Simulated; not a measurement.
# Ta2Ga3: one candidate of a structure search, part 2 of 4

Where does this trial cell of Ta2Ga3 go when cell and atoms are let free?

DFT PBE, scalar-relativistic, plane waves, PAW.

## 3. Coarse relaxation

input.yaml reads:

```yaml
crystal:
  lattice:
    - [-2.78418237, 2.78418237, 3.3684452]
    - [2.78418237, -2.78418237, 3.3684452]
    - [2.78418237, 2.78418237, -3.3684452]
  atoms:
    - { symbol: Ta, position: [0.75, 0.25, 0.5] }
    - { symbol: Ta, position: [0.25, 0.75, 0.5] }
    - { symbol: Ga, position: [0.29846669, 0.29846669, 0.0] }
    - { symbol: Ga, position: [0.70153331, 0.70153331, 0.0] }
    - { symbol: Ga, position: [0.0, 0.0, 0.0] }
basis:
  ecutwfc: 420
kpoints:
  mp_grid: { grid: [4, 4, 4] }
hamiltonian:
  xc: pbe
scf:
  occupations: { method: gaussian, width: 0.1 }
  lower_state_search: "off"
output:
  forces: true
  stress: true
  eigenvalues: true
relax:
  adjacent_minimum: "off"
  f_tol: 0.04
  max_steps: 70
  cell: { stress_tol: 0.4 }
```

Command:

```console
$ dft run input.yaml --threads 1 --pin off --max-ram 2560MiB --backend cpu --events-out ev --progress --plain --runs-dir out
```

The log of the run:

```text
Warning: RAYON_NUM_THREADS=1 ignored (pool sized by the plan → 1); use --threads N
Engine: dft, aarch64-unknown-linux-gnu
Pseudopotentials: kind: paw
Pseudopotential: Ta, paw, valence charge 13, recommended cutoff 420 eV (normal), Ta.paw
Pseudopotential: Ga, paw, valence charge 13, recommended cutoff 420 eV (normal), Ga.paw
Functional definition: PBE
  parameter kappa = 0.804
  parameter beta = 0.06672455060314922
  exchange = pbe_x(kappa = kappa, mu = beta*pi^2/3)
  correlation = pbe_c(beta = beta)
Crystal: 5 atoms, lattice volume = 104.444 Å³
Basis set: ecut = 420 eV, 2075 PW (Γ), exchange–correlation on 72×72×72 points (8 copies of the dense FFT grid, shifted against one another)
Bands: 39, of which v1, the nominal top of the filled ones, is band 33 counted from 1 (32 counted from 0)
Symmetry: 16 space group operations
Space group: I4/mmm (ITA 139), of the structure as read, at distance tolerance 4.7e-5 Å
k-points: 13 of 64
Non-local potential: Ta, projectors of the file, l = 0: 3, l = 1: 2, l = 2: 2, l = 3: 1
Non-local potential: Ga, projectors of the file, l = 0: 2, l = 1: 2, l = 2: 3, l = 3: 1
PAW form: soft (Blöchl's): semilocal exchange-correlation on the pseudo side does not see the compensation charge
PAW one-centre angular grid: Ta, 590 points (default); XC on 64 Gauss nodes
PAW one-centre angular grid: Ga, 590 points (default); XC on 64 Gauss nodes
Initial density: superposition of atomic densities (neutral atoms: chi_scale 0, normalization atom), corrected by the library's trained network
Initial wavefunctions: pseudopotential atomic-orbital guess
Functional: x = pbe(κ = 0.804, μ = 0.2195149727645171), c = pbe(β = 0.06672455060314922)
SCF iter   1: F=—  HF=-31207.469351 eV  |F-HF|=—  |Δ(HF+E_count)|=         —  Δρ=4.02e-3  dr2=1.30e-2  ethr=1.77e-3  ⟨swp⟩=5.9  Hψ=2127  notcnv=0
preconditioner: auto → Kerker (q_TF=auto, 2.521 Å⁻¹)  [metal: Δε(μ)=0.089 eV  Ē_g=11.938 eV  σ=0.100 eV  W_gap=0.47  n_scr=26 (ndim 8)  ℏωp=25.4 eV  f_vac=0.000  D(μ)=4.74/eV (n_scr^D=42)]
SCF iter   2: F=—  HF=-31207.468672 eV  |F-HF|=—  |Δ(HF+E_count)|=   6.79e-4  Δρ=2.50e-3  dr2=5.35e-3  ethr=2.00e-5  ⟨swp⟩=1.0  Hψ=611  notcnv=0
SCF iter   3: F=—  HF=-31207.468583 eV  |F-HF|=—  |Δ(HF+E_count)|=   8.94e-5  Δρ=6.56e-4  dr2=3.10e-4  ethr=8.22e-6  ⟨swp⟩=2.0  Hψ=802  notcnv=0
SCF iter   4: F=—  HF=-31207.468314 eV  |F-HF|=—  |Δ(HF+E_count)|=   2.69e-4  Δρ=2.53e-4  dr2=6.57e-5  ethr=4.76e-7  ⟨swp⟩=2.1  Hψ=797  notcnv=0
SCF iter   5: F=—  HF=-31207.468312 eV  |F-HF|=—  |Δ(HF+E_count)|=   2.55e-6  Δρ=5.72e-5  dr2=3.30e-6  ethr=1.01e-7  ⟨swp⟩=2.0  Hψ=608  notcnv=0
SCF iter   6: F=—  HF=-31207.468312 eV  |F-HF|=—  |Δ(HF+E_count)|=   3.71e-7  Δρ=2.25e-5  dr2=5.48e-7  ethr=5.08e-9  ⟨swp⟩=2.0  Hψ=717  notcnv=0
SCF iter   7: F=—  HF=-31207.468312 eV  |F-HF|=—  |Δ(HF+E_count)|=   8.73e-8  Δρ=1.42e-5  dr2=1.72e-7  ethr=1.54e-10  ⟨swp⟩=8.5  Hψ=2239  notcnv=0
SCF iter   8: F=-31207.468312 eV  HF=-31207.468312 eV  |F-HF|=2.68e-8  |Δ(HF+E_count)|=   5.89e-8  Δρ=5.52e-6  dr2=3.02e-8  ethr=1.54e-10  ⟨swp⟩=4.0  Hψ=1643  notcnv=0
SCF 1 converged in 8 iterations: F = -31207.468312 eV  dr2 = 3.02e-8
relax step   1: F+E_penalty+E_count = -31207.46831182 eV  Δ(F+E_penalty+E_count) = +0.000e0 eV  max|allowed force component| = 6.996e0 eV/Å  Δτ_max = 0.0000 Å  P = -1.599 GPa  Ω = 104.444 Å³  (8 SCF iters, dr2 threshold 1.00e-7 eV, accepted)
Crystal: 5 atoms, lattice volume = 98.286 Å³
Basis set: ecut = 420 eV, 1971 PW (Γ), exchange–correlation on 72×72×72 points (8 copies of the dense FFT grid, shifted against one another)
Initial density: handed on by an earlier stage of this run
Initial wavefunctions: those handed on with the density
iter 1 solved again at ethr=1.73e-4 eV; its pass at ethr=3.10e-3 eV (dr2=1.13e-1 eV) is discarded
SCF iter   1: F=—  HF=-31209.820265 eV  |F-HF|=—  |Δ(HF+E_count)|=         —  Δρ=1.05e-2  dr2=1.15e-1  ethr=1.73e-4  ⟨swp⟩=1.7  Hψ=2553  notcnv=0
preconditioner: auto → Kerker (q_TF=auto, 2.547 Å⁻¹)  [metal: Δε(μ)=0.054 eV  Ē_g=11.876 eV  σ=0.100 eV  W_gap=0.29  n_scr=26 (ndim 8)  ℏωp=26.2 eV  f_vac=0.000  D(μ)=4.81/eV (n_scr^D=42)]
SCF iter   2: F=—  HF=-31209.803639 eV  |F-HF|=—  |Δ(HF+E_count)|=   1.66e-2  Δρ=6.50e-3  dr2=4.62e-2  ethr=1.73e-4  ⟨swp⟩=1.2  Hψ=510  notcnv=0
SCF iter   3: F=—  HF=-31209.796965 eV  |F-HF|=—  |Δ(HF+E_count)|=   6.67e-3  Δρ=2.49e-3  dr2=6.06e-3  ethr=7.11e-5  ⟨swp⟩=2.0  Hψ=813  notcnv=0
SCF iter   4: F=—  HF=-31209.792487 eV  |F-HF|=—  |Δ(HF+E_count)|=   4.48e-3  Δρ=7.88e-4  dr2=6.06e-4  ethr=9.33e-6  ⟨swp⟩=2.0  Hψ=807  notcnv=0
SCF iter   5: F=—  HF=-31209.792331 eV  |F-HF|=—  |Δ(HF+E_count)|=   1.55e-4  Δρ=1.80e-4  dr2=2.85e-5  ethr=9.33e-7  ⟨swp⟩=2.0  Hψ=818  notcnv=0
SCF iter   6: F=—  HF=-31209.792315 eV  |F-HF|=—  |Δ(HF+E_count)|=   1.61e-5  Δρ=6.68e-5  dr2=3.16e-6  ethr=4.39e-8  ⟨swp⟩=2.0  Hψ=836  notcnv=0
SCF iter   7: F=—  HF=-31209.792313 eV  |F-HF|=—  |Δ(HF+E_count)|=   2.34e-6  Δρ=2.98e-5  dr2=7.44e-7  ethr=7.69e-10  ⟨swp⟩=7.2  Hψ=2496  notcnv=0
SCF iter   8: F=-31209.792312 eV  HF=-31209.792312 eV  |F-HF|=1.42e-8  |Δ(HF+E_count)|=   4.10e-7  Δρ=8.76e-6  dr2=7.74e-8  ethr=7.69e-10  ⟨swp⟩=5.5  Hψ=1928  notcnv=0
SCF 2 converged in 8 iterations: F = -31209.792312 eV  dr2 = 7.74e-8
relax step   2: F+E_penalty+E_count = -31209.79231225 eV  Δ(F+E_penalty+E_count) = -2.324e0 eV  max|allowed force component| = 1.427e0 eV/Å  Δτ_max = 0.1948 Å  P = -4.146 GPa  Ω = 98.286 Å³  energy of the carried Pulay correction = +1.986e-3 eV  (8 SCF iters, dr2 threshold 5.00e-7 eV, accepted)
Crystal: 5 atoms, lattice volume = 90.076 Å³
Basis set: ecut = 420 eV, 1779 PW (Γ), exchange–correlation on 72×72×72 points (8 copies of the dense FFT grid, shifted against one another)
iter 1 solved again at ethr=2.76e-4 eV; its pass at ethr=3.10e-3 eV (dr2=1.80e-1 eV) is discarded
SCF iter   1: F=—  HF=-31210.437831 eV  |F-HF|=—  |Δ(HF+E_count)|=         —  Δρ=1.09e-2  dr2=1.83e-1  ethr=2.76e-4  ⟨swp⟩=1.9  Hψ=2847  notcnv=0
preconditioner: auto → Kerker (q_TF=auto, 2.584 Å⁻¹)  [metal: Δε(μ)=0.048 eV  Ē_g=12.070 eV  σ=0.100 eV  W_gap=0.26  n_scr=26 (ndim 8)  ℏωp=27.4 eV  f_vac=0.000  D(μ)=4.36/eV (n_scr^D=42)]
SCF iter   2: F=—  HF=-31210.401307 eV  |F-HF|=—  |Δ(HF+E_count)|=   3.65e-2  Δρ=6.24e-3  dr2=6.42e-2  ethr=2.76e-4  ⟨swp⟩=1.3  Hψ=523  notcnv=0
SCF iter   3: F=—  HF=-31210.382488 eV  |F-HF|=—  |Δ(HF+E_count)|=   1.88e-2  Δρ=1.51e-3  dr2=1.63e-3  ethr=9.87e-5  ⟨swp⟩=2.2  Hψ=855  notcnv=0
SCF iter   4: F=—  HF=-31210.381552 eV  |F-HF|=—  |Δ(HF+E_count)|=   9.35e-4  Δρ=6.99e-4  dr2=3.47e-4  ethr=2.50e-6  ⟨swp⟩=3.0  Hψ=939  notcnv=0
SCF iter   5: F=—  HF=-31210.381444 eV  |F-HF|=—  |Δ(HF+E_count)|=   1.09e-4  Δρ=1.91e-4  dr2=4.65e-5  ethr=5.34e-7  ⟨swp⟩=2.0  Hψ=825  notcnv=0
SCF iter   6: F=—  HF=-31210.381437 eV  |F-HF|=—  |Δ(HF+E_count)|=   7.24e-6  Δρ=4.03e-5  dr2=1.36e-6  ethr=7.15e-8  ⟨swp⟩=2.0  Hψ=752  notcnv=0
SCF iter   7: F=—  HF=-31210.381437 eV  |F-HF|=—  |Δ(HF+E_count)|=   1.89e-7  Δρ=2.09e-5  dr2=3.19e-7  ethr=7.69e-10  ⟨swp⟩=7.8  Hψ=2640  notcnv=0
SCF iter   8: F=-31210.381436 eV  HF=-31210.381436 eV  |F-HF|=2.99e-9  |Δ(HF+E_count)|=   3.21e-7  Δρ=9.11e-6  dr2=4.74e-8  ethr=4.90e-10  ⟨swp⟩=6.0  Hψ=2288  notcnv=0
SCF 3 converged in 8 iterations: F = -31210.381436 eV  dr2 = 4.74e-8
relax step   3: F+E_penalty+E_count = -31210.38143646 eV  Δ(F+E_penalty+E_count) = -5.891e-1 eV  max|allowed force component| = 5.414e-1 eV/Å  Δτ_max = 0.0412 Å  P = +4.593 GPa  Ω = 90.076 Å³  energy of the carried Pulay correction = +4.830e-3 eV  (8 SCF iters, dr2 threshold 5.00e-7 eV, accepted)
Crystal: 5 atoms, lattice volume = 91.882 Å³
Basis set: ecut = 420 eV, 1809 PW (Γ), exchange–correlation on 72×72×72 points (8 copies of the dense FFT grid, shifted against one another)
iter 1 solved again at ethr=7.30e-5 eV; its pass at ethr=3.10e-3 eV (dr2=4.75e-2 eV) is discarded
SCF iter   1: F=—  HF=-31210.597845 eV  |F-HF|=—  |Δ(HF+E_count)|=         —  Δρ=5.88e-3  dr2=4.82e-2  ethr=7.30e-5  ⟨swp⟩=2.0  Hψ=3193  notcnv=0
preconditioner: auto → Kerker (q_TF=auto, 2.575 Å⁻¹)  [metal: Δε(μ)=0.042 eV  Ē_g=12.107 eV  σ=0.100 eV  W_gap=0.23  n_scr=26 (ndim 8)  ℏωp=27.1 eV  f_vac=0.000  D(μ)=4.30/eV (n_scr^D=34)]
SCF iter   2: F=—  HF=-31210.588947 eV  |F-HF|=—  |Δ(HF+E_count)|=   8.90e-3  Δρ=3.63e-3  dr2=1.98e-2  ethr=7.30e-5  ⟨swp⟩=1.1  Hψ=508  notcnv=0
SCF iter   3: F=—  HF=-31210.583946 eV  |F-HF|=—  |Δ(HF+E_count)|=   5.00e-3  Δρ=7.06e-4  dr2=2.63e-4  ethr=3.05e-5  ⟨swp⟩=2.6  Hψ=886  notcnv=0
SCF iter   4: F=—  HF=-31210.583670 eV  |F-HF|=—  |Δ(HF+E_count)|=   2.76e-4  Δρ=5.03e-4  dr2=1.36e-4  ethr=4.04e-7  ⟨swp⟩=3.0  Hψ=1045  notcnv=0
SCF iter   5: F=—  HF=-31210.583652 eV  |F-HF|=—  |Δ(HF+E_count)|=   1.81e-5  Δρ=1.10e-4  dr2=1.74e-5  ethr=2.10e-7  ⟨swp⟩=2.0  Hψ=837  notcnv=0
SCF iter   6: F=—  HF=-31210.583650 eV  |F-HF|=—  |Δ(HF+E_count)|=   2.18e-6  Δρ=3.58e-5  dr2=1.37e-6  ethr=2.67e-8  ⟨swp⟩=2.5  Hψ=864  notcnv=0
SCF iter   7: F=-31210.583650 eV  HF=-31210.583650 eV  |F-HF|=5.42e-8  |Δ(HF+E_count)|=   8.29e-8  Δρ=7.65e-6  dr2=5.92e-8  ethr=7.69e-10  ⟨swp⟩=7.7  Hψ=2651  notcnv=0
SCF 4 converged in 7 iterations: F = -31210.583650 eV  dr2 = 5.92e-8
relax step   4: F+E_penalty+E_count = -31210.58364978 eV  Δ(F+E_penalty+E_count) = -2.022e-1 eV  max|allowed force component| = 5.255e-1 eV/Å  Δτ_max = 0.0007 Å  P = +2.815 GPa  Ω = 91.882 Å³  energy of the carried Pulay correction = +4.184e-3 eV  (7 SCF iters, dr2 threshold 5.00e-7 eV, accepted)
Crystal: 5 atoms, lattice volume = 94.300 Å³
Basis set: ecut = 420 eV, 1857 PW (Γ), exchange–correlation on 72×72×72 points (8 copies of the dense FFT grid, shifted against one another)
iter 1 solved again at ethr=1.22e-5 eV; its pass at ethr=3.10e-3 eV (dr2=7.92e-3 eV) is discarded
SCF iter   1: F=—  HF=-31210.647463 eV  |F-HF|=—  |Δ(HF+E_count)|=         —  Δρ=3.14e-3  dr2=8.26e-3  ethr=1.22e-5  ⟨swp⟩=2.5  Hψ=3158  notcnv=0
preconditioner: auto → Kerker (q_TF=auto, 2.564 Å⁻¹)  [metal: Δε(μ)=0.077 eV  Ē_g=12.019 eV  σ=0.100 eV  W_gap=0.41  n_scr=26 (ndim 8)  ℏωp=26.8 eV  f_vac=0.000  D(μ)=3.32/eV (n_scr^D=26)]
SCF iter   2: F=—  HF=-31210.646435 eV  |F-HF|=—  |Δ(HF+E_count)|=   1.03e-3  Δρ=1.87e-3  dr2=3.15e-3  ethr=1.22e-5  ⟨swp⟩=1.8  Hψ=792  notcnv=0
SCF iter   3: F=—  HF=-31210.646033 eV  |F-HF|=—  |Δ(HF+E_count)|=   4.02e-4  Δρ=5.99e-4  dr2=3.28e-4  ethr=4.84e-6  ⟨swp⟩=2.0  Hψ=808  notcnv=0
SCF iter   4: F=—  HF=-31210.645790 eV  |F-HF|=—  |Δ(HF+E_count)|=   2.42e-4  Δρ=2.17e-4  dr2=3.97e-5  ethr=5.05e-7  ⟨swp⟩=3.1  Hψ=975  notcnv=0
SCF iter   5: F=—  HF=-31210.645793 eV  |F-HF|=—  |Δ(HF+E_count)|=   2.44e-6  Δρ=3.32e-5  dr2=1.34e-6  ethr=6.11e-8  ⟨swp⟩=2.0  Hψ=778  notcnv=0
SCF iter   6: F=-31210.645792 eV  HF=-31210.645793 eV  |F-HF|=3.35e-7  |Δ(HF+E_count)|=   2.00e-8  Δρ=1.79e-5  dr2=1.83e-7  ethr=7.69e-10  ⟨swp⟩=8.3  Hψ=2782  notcnv=0
SCF 5 converged in 6 iterations: F = -31210.645792 eV  dr2 = 1.83e-7
relax step   5: F+E_penalty+E_count = -31210.64579232 eV  Δ(F+E_penalty+E_count) = -6.214e-2 eV  max|allowed force component| = 1.292e-1 eV/Å  Δτ_max = 0.0332 Å  P = -0.152 GPa  Ω = 94.300 Å³  energy of the carried Pulay correction = +3.337e-3 eV  (6 SCF iters, dr2 threshold 5.00e-7 eV, accepted)
Crystal: 5 atoms, lattice volume = 94.490 Å³
iter 1 solved again at ethr=4.14e-6 eV; its pass at ethr=3.10e-3 eV (dr2=2.69e-3 eV) is discarded
SCF iter   1: F=—  HF=-31210.652347 eV  |F-HF|=—  |Δ(HF+E_count)|=         —  Δρ=1.40e-3  dr2=2.64e-3  ethr=4.14e-6  ⟨swp⟩=3.0  Hψ=2977  notcnv=0
preconditioner: auto → Kerker (q_TF=auto, 2.563 Å⁻¹)  [metal: Δε(μ)=0.103 eV  Ē_g=11.969 eV  σ=0.100 eV  W_gap=0.44  n_scr=26 (ndim 8)  ℏωp=26.7 eV  f_vac=0.000  D(μ)=3.49/eV (n_scr^D=26)]
SCF iter   2: F=—  HF=-31210.651943 eV  |F-HF|=—  |Δ(HF+E_count)|=   4.05e-4  Δρ=8.77e-4  dr2=1.15e-3  ethr=4.07e-6  ⟨swp⟩=1.0  Hψ=507  notcnv=0
SCF iter   3: F=—  HF=-31210.651675 eV  |F-HF|=—  |Δ(HF+E_count)|=   2.67e-4  Δρ=1.49e-4  dr2=1.34e-5  ethr=1.76e-6  ⟨swp⟩=2.0  Hψ=622  notcnv=0
SCF iter   4: F=—  HF=-31210.651689 eV  |F-HF|=—  |Δ(HF+E_count)|=   1.35e-5  Δρ=9.17e-5  dr2=4.90e-6  ethr=2.05e-8  ⟨swp⟩=3.0  Hψ=1092  notcnv=0
SCF iter   5: F=—  HF=-31210.651685 eV  |F-HF|=—  |Δ(HF+E_count)|=   3.42e-6  Δρ=2.62e-5  dr2=7.35e-7  ethr=7.53e-9  ⟨swp⟩=3.0  Hψ=940  notcnv=0
SCF iter   6: F=-31210.651685 eV  HF=-31210.651685 eV  |F-HF|=5.14e-9  |Δ(HF+E_count)|=   7.31e-8  Δρ=6.35e-6  dr2=2.97e-8  ethr=7.69e-10  ⟨swp⟩=7.1  Hψ=2615  notcnv=0
SCF 6 converged in 6 iterations: F = -31210.651685 eV  dr2 = 2.97e-8
relax step   6: F+E_penalty+E_count = -31210.65168536 eV  Δ(F+E_penalty+E_count) = -5.893e-3 eV  max|allowed force component| = 8.277e-3 eV/Å  Δτ_max = 0.0028 Å  P = +0.037 GPa  Ω = 94.490 Å³  energy of the carried Pulay correction = +3.271e-3 eV  (6 SCF iters, dr2 threshold 5.00e-7 eV, accepted)
Initial wavefunctions: pseudopotential atomic-orbital guess (no wavefunctions were taken with the density)
iter 1 solved again at ethr=4.48e-8 eV; its pass at ethr=3.10e-3 eV (dr2=2.91e-5 eV) is discarded
SCF iter   1: F=—  HF=-31210.650727 eV  |F-HF|=—  |Δ(HF+E_count)|=         —  Δρ=9.27e-4  dr2=2.52e-5  ethr=4.48e-8  ⟨swp⟩=3.2  Hψ=3235  notcnv=0
preconditioner: auto → Kerker (q_TF=auto, 2.563 Å⁻¹)  [metal: Δε(μ)=0.047 eV  Ē_g=11.965 eV  σ=0.100 eV  W_gap=0.26  n_scr=26 (ndim 8)  ℏωp=26.7 eV  f_vac=0.000  D(μ)=3.59/eV (n_scr^D=26)]
SCF iter   2: F=—  HF=-31210.652275 eV  |F-HF|=—  |Δ(HF+E_count)|=   1.55e-3  Δρ=4.93e-4  dr2=1.65e-5  ethr=3.88e-8  ⟨swp⟩=2.0  Hψ=702  notcnv=0
SCF iter   3: F=—  HF=-31210.652757 eV  |F-HF|=—  |Δ(HF+E_count)|=   4.82e-4  Δρ=1.31e-4  dr2=8.01e-7  ethr=2.53e-8  ⟨swp⟩=2.0  Hψ=748  notcnv=0
SCF iter   4: F=—  HF=-31210.652802 eV  |F-HF|=—  |Δ(HF+E_count)|=   4.43e-5  Δρ=2.17e-5  dr2=7.48e-8  ethr=1.23e-9  ⟨swp⟩=2.0  Hψ=816  notcnv=0
SCF iter   5: F=—  HF=-31210.652803 eV  |F-HF|=—  |Δ(HF+E_count)|=   1.02e-6  Δρ=3.75e-6  dr2=5.94e-9  ethr=1.15e-10  ⟨swp⟩=2.0  Hψ=793  notcnv=0
SCF iter   6: F=-31210.652803 eV  HF=-31210.652803 eV  |F-HF|=7.77e-9  |Δ(HF+E_count)|=   2.37e-9  Δρ=2.64e-6  dr2=1.38e-9  ethr=4.92e-12  ⟨swp⟩=5.0  Hψ=1816  notcnv=0
SCF 7 converged in 6 iterations: F = -31210.652803 eV  dr2 = 1.38e-9
relax step   7: F+E_penalty+E_count = -31210.65280269 eV  Δ(F+E_penalty+E_count) = -1.117e-3 eV  max|allowed force component| = 7.022e-3 eV/Å  Δτ_max = 0.0000 Å  P = +0.062 GPa  Ω = 94.490 Å³  stress off target by 3.85e-1 GPa  SCF on the basis re-selected at this cell (its energy is not comparable with the rows above)  (6 SCF iters)
basis re-selected at this cell: Δ(F+E_penalty+E_count) = -1.117e-3 eV, ΔP = +0.026 GPa vs the last step (what re-selecting the basis moved, of the pressure what is left beyond the Pulay correction that the steps carried, after the strain that the cell walked since its last selection, with what the two solves' SCF thresholds leave and, on support functions, any second-order correction that the steps lacked; it is no measure of the basis error at this ecutwfc). This SCF's stress stands 3.85e-1 GPa from its target on what of the cell is left free (relax.cell.stress_tol is 4.00e-1 GPa) and its largest allowed force component is 7.02e-3 eV/Å (relax.f_tol is 4.00e-2 eV/Å): within both
SCF converged after 6 iterations
Free energy (F): -31210.652803 eV
Harris-Foulkes:  -31210.652803 eV  (|F-HF|=7.77e-9)
Internal energy: -31210.634860 eV  (E = F + TS)
E sigma→0 (E₀):  -31210.643831 eV
Entropy (-TS):   -0.017943 eV (-3.589 meV/atom)
Fermi energy:    12.624186 eV
--- Per-component energies (eV) ---
  E_band       = -354.140920
  E_kinetic    = 1076.609566
  E_local      = -6854.655883  (includes V_loc(G=0)·N_el)
  E_nonlocal   = 1293.402727
  E_hartree    = 3076.211423
  E_xc         = -644.733946
  E_vxc        = -582.459818  (∫ρ·V_xc dr)
  E_paw        = -22747.879567  (= ΣΔE_a)
  E_vpaw       = -1439.461305  (= ΣTr[D̂ρ^β])
  E_aug_tail   = 0.000003  (compensation charges beyond the density's cutoff)
  E_ewald      = -6409.589183
  E_smearing   = -0.017943  (= −TS)
  E_closure    = -0.000000  (closes the sum)
  Σ components = -31210.652803   (vs F -31210.652803, Δ=0.00e0)
--- Forces (eV/Å), atoms counted from 1 ---
  atom   1  Ta     0.00000000    -0.00000000     0.00000000
  atom   2  Ta    -0.00000000     0.00000000    -0.00000000
  atom   3  Ga    -0.00000000     0.00000000    -0.00702220
  atom   4  Ga     0.00000000     0.00000000     0.00702220
  atom   5  Ga    -0.00000000    -0.00000000     0.00000000
  max |Σ_I F_I| component: 8.67e-18 eV/Å
--- Stress (GPa, compression-positive) ---
       -0.098781       0.000000      -0.000000
        0.000000      -0.098781      -0.000000
       -0.000000      -0.000000       0.384542
  P = ⅓ Tr σ = 0.0623 GPa (0.623 kbar)
--- Band table (eV; the first three rows and the last of 13) ---
  k-point 0: bands = ["-55.3922", "-55.3861", "-22.0020", "-21.9726", "-21.8611", "-21.8611", "-21.7787", "-21.7787", "-2.1602", "-1.8907", "-1.8907", "-1.8112", "-1.8036", "-1.6757", "-1.6757", "-1.6659", "-1.6123", "-1.5760", "-1.5369", "-1.4597", "-1.4371", "-1.4277", "-1.4277", "2.5920", "6.6663", "9.0723", "10.1324", "10.1324", "10.5125", "11.3065", "12.9717", "12.9717", "14.3139", "14.4358", "14.5716", "14.5716", "14.8010", "14.8010", "15.5237"]
  k-point 1: bands = ["-55.3909", "-55.3873", "-22.0061", "-21.9683", "-21.8685", "-21.8304", "-21.8151", "-21.7756", "-2.1630", "-1.8988", "-1.8944", "-1.8106", "-1.7974", "-1.6952", "-1.6854", "-1.6498", "-1.5819", "-1.5515", "-1.5169", "-1.4592", "-1.4498", "-1.4341", "-1.4285", "3.4411", "7.0585", "7.4494", "9.7766", "10.4816", "10.6100", "11.0248", "12.2301", "12.3786", "12.6787", "12.9442", "13.7747", "14.5647", "14.8890", "15.5339", "16.0219"]
  k-point 2: bands = ["-55.3896", "-55.3885", "-22.0102", "-21.9639", "-21.8815", "-21.8760", "-21.7726", "-21.7688", "-2.1659", "-1.9057", "-1.8971", "-1.8095", "-1.7928", "-1.6902", "-1.6888", "-1.6584", "-1.5577", "-1.5237", "-1.4959", "-1.4628", "-1.4567", "-1.4446", "-1.4324", "5.0712", "6.7592", "7.1715", "7.5269", "9.1303", "11.0455", "11.6360", "11.6890", "11.9050", "11.9078", "13.8148", "14.7391", "15.2396", "15.4758", "15.5568", "15.8116"]
  k-point 12: bands = ["-55.3911", "-55.3871", "-22.0206", "-21.9569", "-21.8658", "-21.8658", "-21.7749", "-21.7749", "-2.1664", "-1.8920", "-1.8920", "-1.8238", "-1.7883", "-1.6713", "-1.6713", "-1.6643", "-1.6050", "-1.5793", "-1.5152", "-1.4685", "-1.4633", "-1.4210", "-1.4210", "4.7004", "5.1276", "6.1864", "10.3730", "10.3730", "11.3916", "11.6407", "12.7938", "12.7938", "12.8340", "12.8340", "14.5212", "14.6906", "15.1748", "15.9636", "16.0498"]
--- Relaxed structure (6 steps of the walk, 6 accepted, 1 SCFs on fresh bases) ---
  F+E_penalty+E_count = -31210.65280269 eV   max|allowed force component| = 7.022e-3 eV/Å   (the final SCF, on the basis selected at the relaxed cell)
  cell:  # Å, volume = 94.4902 Å³
    - [-2.513369666463986, 2.513369666463986, 3.7395047186051835]
    - [2.513369666463986, -2.513369666463986, 3.7395047186051835]
    - [2.513369666463986, 2.513369666463986, -3.7395047186051835]
  atoms:
    - { symbol: Ta, position: [0.75, 0.25, 0.49999999999999994] }
    - { symbol: Ta, position: [0.25, 0.75, 0.49999999999999994] }
    - { symbol: Ga, position: [0.3379048362392477, 0.3379048362392477, 1.1686661042957266e-34] }
    - { symbol: Ga, position: [0.6620951637607523, 0.6620951637607523, 4.891150718825474e-35] }
    - { symbol: Ga, position: [3.28951357225638e-18, 3.28951357225638e-18, -2.524850517250208e-34] }
```

Run time: 23 s. Hardware: 1 thread of Arm Neoverse V2, shared host; peak memory 0.38 GiB.

The steps of the relaxation:

| step | energy from step 1 (eV/cell) | largest force component (eV/Å) | pressure (GPa) | volume (Å³) |
| --- | --- | --- | --- | --- |
| 1 | 0.0000 | 6.9963 | -1.60 | 104.44 |
| 2 | -2.3240 | 1.4272 | -4.15 | 98.29 |
| 3 | -2.9131 | 0.5414 | 4.59 | 90.08 |
| 4 | -3.1153 | 0.5255 | 2.82 | 91.88 |
| 5 | -3.1775 | 0.1292 | -0.15 | 94.30 |
| 6 | -3.1834 | 0.0083 | 0.04 | 94.49 |
| 7 | -3.1845 | 0.0070 | 0.06 | 94.49 |

Step 1 is the start. Step 7 repeats the geometry before it on a plane-wave basis chosen anew for that cell, so its energy need not be comparable with the rows above.

Lengths and angles in the start's conventional setting:

|  | before | after | change |
| --- | --- | --- | --- |
| a (Å) | 5.568 | 5.027 | -9.7 % |
| b (Å) | 5.568 | 5.027 | -9.7 % |
| c (Å) | 6.737 | 7.479 | +11.0 % |
| volume (Å³/atom) | 20.89 | 18.90 | -9.5 % |
| shortest distance (Å) | 2.011 | 2.425 | +20.6 % |
| space group (0.01 Å) | I4/mmm | I4/mmm | same |

The run keeps the 16 symmetry operations of the start, so it could not have lowered the symmetry.

[end of part 2 of 4]
